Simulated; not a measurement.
# YF: a trial structure relaxed, part 3 of 3

Where does YF go from the start given, CuPt (L1_1) type (R-3m, No. 166)?

DFT PBE, scalar-relativistic, plane waves, PAW.

**5. Variant: mp_grid.grid [9, 9, 9], pseudopotentials.kind paw, pseudopotentials.source jth**

The input, input.yaml:

```yaml
crystal:
  lattice:
    - [1.6472227475, 0.9510244967, 3.7220839205]
    - [-1.6472227475, 0.9510244967, 3.7220839205]
    - [0.0, -1.9020489934, 3.7220839205]
  atoms:
    - { symbol: "Y", position: [0.0, 0.0, 0.0] }
    - { symbol: F, position: [0.5, 0.5, 0.5] }
basis:
  ecutwfc: 420
kpoints:
  mp_grid: { grid: [9, 9, 9] }
hamiltonian:
  xc: pbe
  pseudopotentials: { kind: paw, source: jth }
scf:
  occupations: { method: gaussian, width: 0.1 }
output:
  forces: true
  eigenvalues: true
  stress: true
```

The run is started by

```bash
$ dft run input.yaml --threads 1 --pin off --max-ram 2560MiB --backend cpu --events-out ev --progress --plain --runs-dir out
```

Standard output (excerpt; [...] marks lines left out):

```text
Warning: basis.ecutwfc = 420 eV is below the records' recommended 1500 eV, and the density's cutoff is lower with it unless basis.ecutrho_ratio is high enough to keep the records' density cutoff: compare with a run at a higher cutoff
Warning: <dir> the checks of this Y dataset prove no rule for summing its radial tables, as where they were carried onto another mesh than they were made on, and Gregory's rule is taken, under which a leading mesh point left out moves its sums only by what lay on the interval it spanned. [...]
Warning: <dir> the checks of this F dataset prove no rule for summing its radial tables, as where they were carried onto another mesh than they were made on, and Gregory's rule is taken, under which a leading mesh point left out moves its sums only by what lay on the interval it spanned. [...]
Warning: RAYON_NUM_THREADS=1 ignored (pool sized by the plan → 1); use --threads N
[...]
SCF iter  10: F=-4654.246729 eV  HF=-4654.246729 eV  |F-HF|=2.31e-9  |Δ(HF+E_count)|=   6.22e-8  Δρ=3.07e-6  dr2=3.45e-9  ethr=5.56e-10  ⟨swp⟩=7.3  Hψ=6509  notcnv=0
[...]
SCF converged after 10 iterations
Free energy (F): -4654.246729 eV
[...]
E sigma→0 (E₀):  -4654.244930 eV
Entropy (-TS):   -0.003598 eV (-1.799 meV/atom)
Fermi energy:    12.017241 eV
[...]
--- Forces (eV/Å), atoms counted from 1 ---
  atom   1  Y      0.00000000     0.00000000     0.00000000
  atom   2  F     -0.00000000     0.00000000    -0.00000000
[...]
--- Stress (GPa, compression-positive) ---
       -0.187377       0.000000       0.000000
        0.000000      -0.187377      -0.000000
        0.000000      -0.000000      -0.278148
  P = ⅓ Tr σ = -0.2176 GPa (-2.176 kbar)
--- Band table (eV; the first three rows and the last of 85) ---
  k-point 0: bands = ["-31.5193", "-14.2401", "-11.6882", "-10.9686", "-10.9686", "4.3053", "4.8005", "4.8005", "8.8385", "11.6789", "13.3286", "13.3286", "15.3750"]
[...]
```

Run time: 3.5 s. Hardware: 1 thread of Intel Xeon Platinum 8259CL at 2.50GHz (Skylake/Cascade Lake), shared host; peak memory 0.36 GiB.

```csv
run,ending,energy change,pressure (GPa),gap (eV),force (eV/Å),cycles,time
step 4,converged,-,0.0,0.00,0.00,-,2.8 min
variant,converged,not comparable,-0.2,0.00,0.00,10,3.5 s
```

Total energies don't compare across a change of potentials; pressure, gap, moments and forces, where computed, barely move. The cutoff is far under what these potentials recommend, so these values carry a basis error that can be large.

**6. Results**

This closing draws on all 3 parts. Changes of volume or cell count from the first structure of part 1.

Formation energies count from the elements, computed with the same settings in runs not shown here.

```
                          quantity                                                                        value
               cell (conventional)  a = 3.294 Å, b = 3.294 Å, c = 11.166 Å, α = 90.00°, β = 90.00°, γ = 120.00°
                       space group                                                               R-3m (No. 166)
                            volume                                                                17.49 Å³/atom
                   gap on the mesh                                                                 none (metal)
formation energy from the elements                                                               -2.035 eV/atom
```

What this shows: The space group stayed R-3m, and from the first guess the volume went from 18.10 to 17.49 Å³/atom. With -2.04 eV/atom it lies under the elements, which doesn't yet make it stable against other compounds of them.
